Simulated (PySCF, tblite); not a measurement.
**C₅H₁₅AsSSi: geometry, infrared bands and NMR shifts**

Aim: predict the infrared bands and NMR shifts of C₅H₁₅AsSSi (`CCC[As](C)[SiH2]SC`).

Computed with tblite 0.8.0 and PySCF 2.14.0, with density-fitted response routines of our own, on a single molecule in the gas phase. Atoms are numbered from 0 throughout.

## (1) The molecule as given

23 atoms, charge 0, multiplicity 1; geometry from: force field or distance geometry start.

Bonds of the start (Å): C0–C1 1.51, C1–C2 1.54, C2–As3 1.96, As3–C4 1.98, As3–Si5 2.33, Si5–S6 2.16, S6–C7 1.83, C0–H8 1.11, C0–H9 1.11, C0–H10 1.12, C1–H11 1.10, C1–H12 1.13, C2–H13 1.12, C2–H14 1.12, C4–H15 1.11, C4–H16 1.11, C4–H17 1.10, Si5–H18 1.46, Si5–H19 1.48, C7–H20 1.10, C7–H21 1.10, C7–H22 1.12.

## (2) Optimising the geometry with GFN2-xTB

What the job is given:

```
{"job": {"kind": "relax", "xc": "GFN2-xTB", "basis": "xTB"}, "charge": 0, "multiplicity": 1}
C     -2.359100     2.199200    -0.728800
C     -1.159300     1.542100    -0.094700
C     -1.390900     0.044500     0.153300
As     0.170500    -0.769400     1.019300
C     -0.648400    -2.573900     1.069200
Si     1.306600    -1.202700    -0.962600
S      2.341500     0.569800    -1.635200
C      3.477300     0.629500    -0.202800
H     -2.154700     3.278000    -0.885200
H     -2.591400     1.733300    -1.707000
H     -3.259100     2.102800    -0.069900
H     -0.280700     1.668400    -0.749300
H     -0.944300     2.036600     0.895300
H     -1.609500    -0.464000    -0.815500
H     -2.280200    -0.072900     0.821800
H      0.127100    -3.324300     1.317800
H     -1.097400    -2.813400     0.081100
H     -1.438100    -2.604600     1.840600
H      0.359400    -1.632600    -1.987400
H      2.293800    -2.275600    -0.727800
H      4.063200    -0.303800    -0.144400
H      4.164100     1.483300    -0.332600
H      2.904900     0.776800     0.745300
```

Launch:

```bash
$ OMP_NUM_THREADS=1 python probes_run.py task.json out
```

This one command runs all jobs of the session in turn.

**Question.** This job is followed by: GFN2-xTB harmonic vibrations, gas phase; GIAO PBE0/pcSseg-1 NMR shielding, non-relativistic, gas phase. What will the session give for the following? strongest single infrared mode (GFN2-xTB); zero-point energy (GFN2-xTB); 13C shifts against TMS (PBE0/pcSseg-1); 1H shifts against TMS (PBE0/pcSseg-1, means over atoms taken as alike); 75As shifts against AsH3 (PBE0/pcSseg-1); 29Si shifts against TMS (PBE0/pcSseg-1); 33S shifts against CS2 (PBE0/pcSseg-1); surface potential, least and greatest.

**Answer**, as computed:

| quantity | value |
| --- | --- |
| strongest single infrared mode (GFN2-xTB) | 675 cm⁻¹, 480 km/mol |
| zero-point energy (GFN2-xTB) | 115.2 kcal/mol |
| 13C shifts against TMS (PBE0/pcSseg-1) | 37.3, 24.8, 19.9, 16.8, 5.8 ppm |
| 1H shifts against TMS (PBE0/pcSseg-1, means over atoms taken as alike) | 5.04, 2.13, 1.86, 1.65, 1.11, 1.01 ppm |
| 75As shifts against AsH3 (PBE0/pcSseg-1) | 324 ppm |
| 29Si shifts against TMS (PBE0/pcSseg-1) | -13.0 ppm |
| 33S shifts against CS2 (PBE0/pcSseg-1) | -202 ppm |
| surface potential, least and greatest | -1.05 V and 0.84 V |

**Reading.** The optimisation took 147 steps and gained 0.213 eV; among the close pairs (by a distance rule), C1–H12 changed most, from 1.127 to 1.096 Å. All 63 modes are real, so the xTB geometry is a minimum. The strongest single mode, at 675 cm⁻¹, moves mainly H19 and H18. GFN2-xTB is a fitted tight-binding method: band positions and strengths are rough. Its intensities can rank the bands wrongly. At PBE0/pcSseg-1: The largest span, 361 ppm, is at As3, where the paramagnetic term is -1214 ppm. Spin-orbit coupling is left out, which matters for shieldings and couplings at and beside the heavy atoms.

Wall times with 23 atoms in the input: PBE0/pcSseg-1 NMR shielding in PySCF, 84 s, on one thread of Arm Neoverse V2. The hosts were shared with other jobs, which can slow a run.
